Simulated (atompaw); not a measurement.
# A PAW (atompaw) potential for Pm, from input to tests

Task: generate the file, and judge it by its logarithmic derivatives, its ghosts and its cutoff.

The numbers are computed with atompaw 4.2.0.5 (PBE, scalar-relativistic, spin-unpolarised reference atom).

## (1) Starting point

The settings as typed:

```json
{"element": "promethium (Pm, Z = 61)", "type": "PAW", "frozen core": "[Kr] 4d10", "valence charge": "15", "reference configuration": "4f5 5s2 5p6 5d0 6s2 6p0", "partial waves": "5s (bound): rc 2.40 bohr; 6s (bound): rc 1.90 bohr; 5p (bound): rc 2.85 bohr; 6p (bound, empty): rc 2.90 bohr; 5d (bound, empty): rc 2.90 bohr; 5d channel at 0.5 Ry: rc 2.90 bohr; 4f (bound): rc 1.15 bohr; 4f channel at 1.35 Ry: rc 1.15 bohr", "local potential": "bessel scheme, radius 2.35 bohr", "core correction": "smooth core density matched at 2.85 bohr", "augmentation charge": "sinc compensation charge, radius 2.35 bohr; PAW radius 2.90 bohr; waves and projectors: custom rrkj gramschmidtortho"}
```

An earlier all-electron run gives the scale for the radii.

All-electron outer shells of the reference configuration (PBE, scalar-relativistic, ld1.x):

```json
{"shell": "4p", "level (eV)": "-236.70", "outermost node (bohr)": "0.31", "outermost maximum (bohr)": "0.58"}
{"shell": "4d", "level (eV)": "-122.76", "outermost node (bohr)": "0.29", "outermost maximum (bohr)": "0.60"}
{"shell": "5s", "level (eV)": "-41.87", "outermost node (bohr)": "0.70", "outermost maximum (bohr)": "1.29"}
{"shell": "5p", "level (eV)": "-22.67", "outermost node (bohr)": "0.75", "outermost maximum (bohr)": "1.46"}
{"shell": "6s", "level (eV)": "-3.54", "outermost node (bohr)": "1.74", "outermost maximum (bohr)": "3.72"}
{"shell": "4f", "level (eV)": "-2.15", "outermost node (bohr)": "–", "outermost maximum (bohr)": "0.64"}
{"shell": "5d", "level (eV)": "-1.80", "outermost node (bohr)": "0.86", "outermost maximum (bohr)": "2.20"}
{"shell": "6p", "level (eV)": "-1.22", "outermost node (bohr)": "2.10", "outermost maximum (bohr)": "5.02"}
```

## (2) The generation run

Input file Pm.input:

```
Pm 61
GGA-PBE scalarrelativistic loggrid 2001 logderivrange -5 5 251
6 6 5 4 0 0
6 1 0
5 2 0
4 3 5
0 0 0
c
c
c
c
v
v
c
c
c
v
v
c
c
v
v
3
2.90 2.35 2.35 2.85
n
n
y
0.5
n
y
1.35
n
custom rrkj gramschmidtortho sinc
bessel
2.40
1.90
2.85
2.90
2.90
2.90
1.15
1.15
PWSCFOUT
UPFDX 0.0125d0 UPFXMIN -7.d0 UPFZMESH 61.d0
END
```

Command:

```bash
$ atompaw < Pm.input > Pm.log
```

Output in the file Pm (summary file):

```text
 Completed calculations for Pm (AE)

 Exchange-correlation type: GGA, Perdew-Burke-Ernzerhof

 Radial integration grid is logarithmic 
 r0 =   1.1058793E-04 h =   6.7458638E-03   n =      2001 rmax =   8.0000000E+01

 Scalar relativistic calculation

 AEatom converged in  57 iterations
   nz     =  61.00
   delta  =       1.641289256179E-15

 All Electron Orbital energies:         
  n  l      occupancy      energy
  1  0      2.0000000E+00 -3.3092408E+03
  2  0      2.0000000E+00 -5.3803790E+02
  3  0      2.0000000E+00 -1.1732819E+02
  4  0      2.0000000E+00 -2.3328206E+01
  5  0      2.0000000E+00 -3.0776446E+00
  6  0      2.0000000E+00 -2.6037680E-01
  2  1      6.0000000E+00 -4.8045542E+02
  3  1      6.0000000E+00 -9.9250283E+01
  4  1      6.0000000E+00 -1.7397065E+01
  5  1      6.0000000E+00 -1.6664010E+00
  6  1      0.0000000E+00 -8.9681363E-02
  3  2      1.0000000E+01 -7.4484697E+01
  4  2      1.0000000E+01 -9.0226417E+00
  5  2      0.0000000E+00 -1.3255915E-01
  4  3      5.0000000E+00 -1.5829904E-01

 Total energy
   Total                    :   -20041.13176808428398

 ---
 Completed calculations for Pm (SC)

 Exchange-correlation type: GGA, Perdew-Burke-Ernzerhof

 Radial integration grid is logarithmic 
 r0 =   1.1058793E-04 h =   6.7458638E-03   n =      2001 rmax =   8.0000000E+01

 Scalar relativistic calculation

 SCatom converged in   5 iterations
   nz     =  61.00
   delta  =       6.100767765024E-15

 Valence Electron Orbital energies:         
  n  l      occupancy      energy
   5  0      2.0000000E+00 -3.0776446E+00
   6  0      2.0000000E+00 -2.6037680E-01
   5  1      6.0000000E+00 -1.6664010E+00
   6  1      0.0000000E+00 -8.9681368E-02
   5  2      0.0000000E+00 -1.3255915E-01
   4  3      5.0000000E+00 -1.5829904E-01

 Total energy
   Total                    :   -20041.13176809407014
   Valence                  :     -568.87748335716833

 PAW parameters: 
       lmax =            3
         rc =    2.9147118016843407     
        irc =         1510
   rc_shape =    2.3646744154388086     
    rc_vloc =    2.3646744154388086     
    rc_core =    2.8563157082897108     
   Vloc: truncated form - Vps(r)=A.sin(qr)/r for r<rc
   Projector type: RRKJ pseudization + Gram-Schmidt ortho.
   Sinc^2 compensation charge shape zeroed at   2.3647E+00

 Number of basis functions     8
 No.   n  nodes  l      Energy         Cp coeff         Occ
  1    5    4    0   -0.3077645E+01  0.1000000E+01  0.2000000E+01
  2    6    5    0   -0.2603768E+00 -0.5318099E+00  0.2000000E+01
  3    5    3    1   -0.1666401E+01  0.1000000E+01  0.6000000E+01
  4    6    4    1   -0.8968137E-01  0.8285745E+00  0.0000000E+00
  5    5    2    2   -0.1325591E+00  0.1000000E+01  0.0000000E+00
  6  999    3    2    0.5000000E+00 -0.4114094E-02  0.0000000E+00
  7    4    0    3   -0.1582990E+00  0.1000000E+01  0.5000000E+01
  8  999    1    3    0.1350000E+01  0.1114777E+00  0.0000000E+00

 Eigenvalues of overlap operator (in the basis of projectors):
    1        1.02389558E-01
    2        1.97778988E-01
    3        2.65380341E-01
    4        1.11854634E+00
    5        4.86105201E+00
    6        1.19534425E+01
    7        1.51440877E+01
    8        2.21012352E+01

 Orbital leakage outside PAW augmentation regions
   orb  is_core?  %out_of_sphere
   1 0    T           0.00
   2 0    T           0.00
   3 0    T          -0.00
   4 0    T           0.00
   5 0    F           0.83
   6 0    F          84.88
   2 1    T          -0.00
   3 1    T           0.00
   4 1    T           0.00
   5 1    F           3.96
   6 1    F          95.92
   3 2    T           0.00
   4 2    T           0.00
   5 2    F          51.31
   4 3    F           2.48

 Summary of PAW energies
   Total valence energy     :   -568.88012272934225
   Smooth energy            :     76.79437623145392
   One center               :   -645.67449896079620
   Smooth kinetic           :     64.47295624738288
   Vloc energy              :     17.94554231460916
   Smooth exch-corr         :    -12.85975649027697
   One-center xc            :   -444.38591187893957
```

Run time: 17 s. Hardware: 1 thread of Intel Xeon 6975P-C, shared host.

All-electron and pseudo partial waves u(r) = r·R(r), from the program's wave files:

```
r (bohr)    6s AE    6s PS    5d AE   5d PS
   0.112   0.0003  -0.0768   0.1320  0.0004
   0.223  -0.0905  -0.1490   0.0868  0.0028
   0.335   0.0609  -0.2144  -0.0945  0.0092
   0.446   0.1495  -0.2689  -0.2114  0.0210
   0.558   0.1152  -0.3109  -0.2269  0.0397
   0.669   0.0157  -0.3382  -0.1693  0.0654
   0.781  -0.0931  -0.3507  -0.0737  0.0985
   0.892  -0.1778  -0.3484   0.0328  0.1380
   1.004  -0.2292  -0.3319   0.1373  0.1833
   1.115  -0.2467  -0.3030   0.2310  0.2321
   1.227  -0.2359  -0.2630   0.3125  0.2834
   1.338  -0.2035  -0.2146   0.3797  0.3343
   1.450  -0.1557  -0.1589   0.4344  0.3835
   1.562  -0.0980  -0.0985   0.4772  0.4290
   1.673  -0.0359  -0.0358   0.5093  0.4685
   1.785   0.0284   0.0284   0.5328  0.5018
   1.896   0.0912   0.0912   0.5487  0.5277
   2.008   0.1518   0.1518   0.5586  0.5463
   2.119   0.2080   0.2080   0.5634  0.5577
   2.231   0.2601   0.2601   0.5642  0.5628
   2.342   0.3068   0.3068   0.5618  0.5626
   2.454   0.3490   0.3490   0.5569  0.5583
   2.565   0.3858   0.3858   0.5502  0.5513
   2.677   0.4181   0.4181   0.5418  0.5424
   2.788   0.4456   0.4456   0.5325  0.5326
   2.900   0.4692   0.4692   0.5223  0.5223
```

## (3) Scattering by logarithmic derivatives

Taken from the files of the generation run. The phase is arctan(r·u′/u) with u = r·R, unwrapped, with energies in Ry. A pole is an energy at which the radial function vanishes at the test radius. The pseudo phase is shifted by a multiple of π to meet the all-electron one at the reference energy. Levels narrower than the energy grid can be missing from the poles. The last column is the largest difference on the grid between −1 and +1 Ry.

| channel | radius (bohr) | reference (Ry) | poles AE | poles PS | window around the reference with phases within 0.05 rad (Ry) | largest difference near zero (rad) |
| --- | --- | --- | --- | --- | --- | --- |
| s | 2.92 | -0.26 | -3.00, 2.94 | -3.00, 2.80 | below 4.4 | 0.006 |
| p | 2.92 | -0.09 | -1.45, 4.25 | -1.45, 3.01 | below 0.9 | 0.087 |
| d | 2.92 | -0.13 | 0.79 | 0.79 | below 2.5 | 0.001 |
| f | 2.92 | -0.16 | -0.10, 3.56 | -0.10, 3.60 | the whole range | 0.000 |

Phases (rad) along the scan:

```
E (Ry)    p AE    p PS    s AE    s PS
 -5.00   1.402   1.400   1.394   1.394
 -4.52   1.391   1.388   1.379   1.378
 -4.04   1.376   1.373   1.355   1.355
 -3.56   1.356   1.353   1.299   1.299
 -3.08   1.326   1.323  -1.336  -1.336
 -2.60   1.270   1.267  -1.742  -1.743
 -2.12   1.082   1.078  -1.799  -1.800
 -1.64  -1.329  -1.329  -1.851  -1.852
 -1.16  -1.690  -1.690  -1.923  -1.923
 -0.68  -1.787  -1.788  -2.049  -2.049
 -0.20  -1.875  -1.875  -2.339  -2.339
  0.28  -2.007  -2.009  -3.186  -3.189
  0.76  -2.295  -2.320  -4.106  -4.112
  1.24  -3.129  -3.334  -4.428  -4.434
  1.72  -4.069  -4.247  -4.564  -4.570
  2.20  -4.401  -4.526  -4.639  -4.647
  2.68  -4.539  -4.652  -4.690  -4.701
  3.16  -4.615  -4.737  -4.730  -4.745
  3.64  -4.665  -4.813  -4.765  -4.788
  4.12  -4.703  -4.905  -4.801  -4.838
  4.60  -4.736  -5.061  -4.841  -4.909
```

## (4) Plane-wave convergence, by spherical Bessel functions

This step uses the generator's waves and projectors in a separate script. Basis: spherical Bessel functions vanishing at 20 bohr, q² up to the cutoff; potential fixed at the reference.

All-electron valence levels (Ry): 5s -3.0776, 6s -0.2604, 5p -1.6664, 6p -0.0897, 5d -0.1326, 4f -0.1583. The lowest levels of each channel (Ry) by cutoff; the last column sums, over occupied levels, occupation times the distance from the level at 400 Ry. A positive value at high cutoff is not a bound level.

```csv
cutoff (Ry),s #1,s #2,p #1,p #2,d #1,f #1,Σ f·Δε (mRy)
8,-3.0739,-0.2585,-1.6631,-0.0736,-0.1254,0.0900,1272.9
21,-3.0776,-0.2603,-1.6664,-0.0895,-0.1326,0.0900,1242.0
45,-3.0777,-0.2604,-1.6664,-0.0896,-0.1326,0.0899,1241.2
80,-3.0777,-0.2604,-1.6664,-0.0896,-0.1326,-0.1224,179.7
120,-3.0777,-0.2604,-1.6664,-0.0896,-0.1326,-0.1564,9.8
140,-3.0777,-0.2604,-1.6664,-0.0896,-0.1326,-0.1572,5.5
200,-3.0777,-0.2604,-1.6664,-0.0896,-0.1326,-0.1581,0.9
260,-3.0777,-0.2604,-1.6664,-0.0896,-0.1326,-0.1583,0.2
400,-3.0777,-0.2604,-1.6664,-0.0896,-0.1326,-0.1583,0.0
```

The sum stays within 10 mRy from 120 Ry and within 1 mRy from 200 Ry. The sum leaves out empty levels, which can need more. Ghost test: no level below the all-electron spectrum of its channel (s, p, d, f tested).

## (5) Summary of results

```
                                                quantity                                              value
               cutoffs for 10 and 1 mRy, occupied levels                                  120 Ry and 200 Ry
                                            bound ghosts                                         none found
largest phase difference near zero energy, channels read                                          0.087 rad
         lowest eigenvalue of the overlap (Bessel basis)                                          0.060 (s)
        share of valence orbitals outside the PAW sphere  5s 1 %, 6s 85 %, 5p 4 %, 6p 96 %, 5d 51 %, 4f 2 %
                                                UPF file                                            written
```

In words: By its cutoff, 120 Ry for the looser tolerance, it is hard. The slowest occupied level is 4f: taken alone it needs 160 Ry to come within 1 mRy, against 10 Ry for 6s. No bound ghost shows below the valence levels. Near zero energy the largest phase difference among the channels read is 0.09 rad, in the p channel. These are tests on the free atom; a crystal test is still owed.
